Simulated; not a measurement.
# GeC (singlet): PBE, r2SCAN over a scan of the distance Ge1–C2, cc-pVDZ

An exercise on one series of results from a longer session: the logs are not shown, and one member is left open.

The runs use an electronic-structure code, Gaussian basis; cc-pVDZ, all electrons in the functionals.

Plan: PBE, r2SCAN, at 1.524 Å; 1.715 Å; 1.913 Å; 2.123 Å; 2.304 Å; 2.606 Å; 3.129 Å; 3.470 Å; 4.285 Å; 5.287 Å; 6.451 Å (not every functional at every point).

9 further runs of the same task are left out: 2 for a known fault of the program, 7 that didn't finish.

## What is computed

The geometry derives from a PBE0/def2-TZVP stationary point (not a proven minimum). One bond is set to the value named and the two fragments are kept rigid. No spin-orbit coupling is included. The filled d shell of Ge may be among the frozen orbitals whatever the setting's name suggests; the logs give the count.

2 atoms, charge 0, spin multiplicity 1.

Atoms are counted from 1 here; the program's logs count them from 0.

Bond lengths: Ge1–C2 1.913 Å.

Coordinates:

```
Ge    0.0000    0.0000    0.0000
C     0.0000    0.0000    1.9128
```

No dispersion term is added.

The geometry shown and the zero of energy belong to the point 1.913 Å. The yardstick, FCI, and other wave-function levels (R restricted, U unrestricted, valence and pair active spaces) come from earlier runs.

The first run:

in.yaml reads:

```yaml
crystal:
  periodic: [false, false, false]
  atoms:
    - {symbol: Ge, position_ang: [0.000000, 0.000000, 0.000000]}
    - {symbol: C, position_ang: [0.000000, 0.000000, 1.715000]}
basis:
  gaussian: {orbitals: cc-pVDZ}
magnetization: {spin_polarized: true, initial_magnetization: 0}
hamiltonian: {xc: {name: PBE}}
output: {orbitals: {seedname: orbitals}}
```

On the command line:

```bash
> dft run in.yaml --threads 1 --pin off --events-out ev --progress --plain --max-ram 4096MiB --backend cpu
```

Steps of the session up to this table: PBE, 1.715 Å; PBE, 1.913 Å; PBE, 2.123 Å; PBE, 2.304 Å; PBE, 2.606 Å; PBE, 3.129 Å; PBE, 3.470 Å; PBE, 4.285 Å; PBE, 5.287 Å; PBE, 6.451 Å; r2SCAN, 1.715 Å; r2SCAN, 1.913 Å; r2SCAN, 2.123 Å; r2SCAN, 2.304 Å; r2SCAN, 2.606 Å; r2SCAN, 3.129 Å; r2SCAN, 3.470 Å; r2SCAN, 4.285 Å; r2SCAN, 5.287 Å; r2SCAN, 6.451 Å.

One table of the session follows, with a row left open; its other results are not shown here.

| level | 2.123 Å | 2.304 Å | 2.606 Å | 3.129 Å | 3.470 Å |
| --- | --- | --- | --- | --- | --- |
| FCI | 6.6 | 15.2 | 31.0 | 48.3 | 52.9 |
| PBE | ? | ? | ? | ? | ? |
| r2SCAN | 10.9 | 23.4 | 45.5 | 67.0 | 73.5 |
| UMP2 | 11.8 | 20.4 | 37.1 | 60.7 | 60.8 |
| CASSCF valence | 9.1 | 17.8 | 33.6 | 50.7 | 53.9 |
| NEVPT2 valence | 10.1 | 18.2 | 33.4 | 50.4 | 54.1 |
| MRCISD+Q valence | 7.9 | 16.0 | 30.8 | 47.0 | 50.6 |
| NEVPT2 pair | 4.0 | 13.8 | 32.7 | 59.6 | 71.3 |

Q: Estimate the row for PBE from the others.

The run gave: 2.123 Å: 9.9; 2.304 Å: 20.5; 2.606 Å: 41.6; 3.129 Å: 69.1; 3.470 Å: 77.7. In the column «2.123 Å» it lies between CASSCF valence (9.1) and NEVPT2 valence (10.1).

To keep in mind: The determinant is far from a pure spin state, so its energy mixes those of several spin states (harmless only where they are near-degenerate, as at dissociation). The yardstick is full CI for this spin, exact in this basis with these frozen cores. Energies in kcal/mol, counted from 1.913 Å; blanks weren't run or aren't comparable. Warnings in the runs' records: large difference, large orbital response, passed over end, lower state, other roots.

Timing: 69 timed runs behind this (inputs of 2 atoms) took 2.6 to 98 s of wall time each (median 13 s), on 1 to 2 threads of AMD EPYC 7R13, plus one NVIDIA H100 GPU for 9 of the runs. Among them: PBE/cc-pVDZ (10 runs), 5.5 to 25 s each on one thread; r2SCAN/cc-pVDZ (10 runs), 18 to 98 s each on one thread. This isn't a like-for-like benchmark. The hosts and some GPUs were shared, and the program was a development build.
